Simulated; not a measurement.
# GeHF + H₂: a complex and its separated parts

Aim: how far the complex at one end of a reaction step lies below its separated, relaxed parts, level by level.

Method: PBE0-D4/def2-TZVP structures, single points in def2-TZVPP, no counterpoise correction; program: unnamed code, Gaussian basis.

Levels: SPW92, PBE-D4, BLYP-D4, r2SCAN-D4, B97M-V, PBE0-D4, B3LYP-D4, r2SCAN0-D4, BHLYP-D4, CAM-B3LYP-D4, wB97X-V, wB97M-V, B2PLYP, PBE-QIDH, RPA on PBE, Hartree-Fock, MP2, CCSD, CCSD(T).

Correlated methods freeze the cores. Filled d shells of the heavier atoms are correlated. B3LYP uses VWN-RPA correlation. B2PLYP carries no dispersion term here.

78 further runs of the same task are left out: 78 set aside as unsound or not needed.

## Step 1: Where the work starts

The complex: 5 atoms, charge 0, spin multiplicity 1.

Atoms are counted from 1 here; the program's logs count them from 0.

Bond lengths: Ge1–F2 1.763 Å, Ge1–H5 1.609 Å, H3–H4 0.761 Å. Angles: F2–Ge1–H5 94.9°.

Coordinates:

```mol
FGeH3
  3D, bonds by distance, orders not assigned

  5  3  0  0  0  0  0  0  0  0999 V2000
   -0.8884   -0.4755    0.4192 Ge  0  0
    0.0678   -1.7420   -0.3480 F   0  0
    0.5626    1.1092   -0.5042 H   0  0
   -0.0213    1.1217   -0.9927 H   0  0
    0.2794   -0.0135    1.4257 H   0  0
  1  2  8  0
  1  5  8  0
  3  4  8  0
M  END
```

Its parts: GeHF holds atoms 1, 2, 5; H₂ holds atoms 3, 4. Each part counts its atoms afresh in its own runs.

## Step 2: Relaxing GeHF alone

File relax-a/in.yaml:

```yaml
crystal:
  periodic: [false, false, false]
  atoms:
    - {symbol: Ge, position_ang: [-0.888404, -0.475483, 0.419180]}
    - {symbol: F, position_ang: [0.067751, -1.741957, -0.347962]}
    - {symbol: H, position_ang: [0.279430, -0.013468, 1.425742]}
basis:
  gaussian: {orbitals: def2-TZVP}
hamiltonian: {xc: pbe0, dispersion: d4}
relax: {f_tol: 0.005, max_steps: 200}
```

Command:

```sh
dft run in.yaml --threads 2 --pin off --events-out ev --progress --plain --max-ram 4352MiB
```

The runs that follow: Relaxing H₂ alone; SPW92/def2-TZVPP; PBE-D4/def2-TZVPP; BLYP-D4/def2-TZVPP; r2SCAN-D4/def2-TZVPP; B97M-V/def2-TZVPP; PBE0-D4/def2-TZVPP; B3LYP-D4/def2-TZVPP; r2SCAN0-D4/def2-TZVPP; BHLYP-D4/def2-TZVPP; CAM-B3LYP-D4/def2-TZVPP; wB97X-V/def2-TZVPP; wB97M-V/def2-TZVPP; B2PLYP/def2-TZVPP; PBE-QIDH/def2-TZVPP; RPA on PBE/def2-TZVPP; CCSD(T)/def2-TZVPP; Vibrations of GeHF; Vibrations of H₂.

What does the calculation give? Wanted: complex less parts, CCSD(T)/def2-TZVPP; with zero-point energy; largest T1 diagnostic.

The runs gave:

| quantity | value |
| --- | --- |
| complex less parts, CCSD(T)/def2-TZVPP | -4.0 kJ/mol |
| with zero-point energy | +6.6 kJ/mol |
| largest T1 diagnostic | 0.014 |

In words: At CCSD(T) the complex lies 4.0 kJ/mol below its parts. Among the functionals B2PLYP lands nearest to CCSD(T) (+0.4 kJ/mol) and SPW92 farthest (-26.8 kJ/mol). Mean unsigned error by rung: LDA 26.8, GGA 5.8, meta-GGA 5.2, hybrid 5.4, range-separated hybrid 3.6, double hybrid 2.5 kJ/mol. PBE-D4 gives a relative energy 9.5 kJ/mol too low, an error of 236 % of the reference. No counterpoise was applied, and triple zeta lacks some correlation, so the CCSD(T) reference has a basis error of its own, and close matches with it are partly luck. The restricted Hartree–Fock reference is unstable towards an unrestricted one at one or more of these structures.

Cost: 136 of the runs behind this (inputs of 2 to 5 atoms) needed 0.05 to 16 s of wall time each (median 0.6 s), on 2 threads of Intel Xeon 6975P-C. For example: BLYP-D4/def2-TZVPP (7 runs, 2 to 5 atoms), 0.1 to 0.5 s each; BHLYP-D4/def2-TZVPP (7 runs, 2 to 5 atoms), 0.1 to 0.7 s each; PBE0-D4/def2-TZVP relaxation (4 runs, 2 to 3 atoms), 0.1 to 2.2 s each; r2SCAN0-D4/def2-TZVPP (7 runs, 2 to 5 atoms), 0.2 to 1.1 s each; wB97M-V/def2-TZVPP (7 runs, 2 to 5 atoms), 0.15 to 1.9 s each; PBE0-D4/def2-TZVP (2 runs, 5 atoms), 13 to 16 s each. Each time covers all that its run computed. The hosts were shared, so the times are rough. The program was a development build.
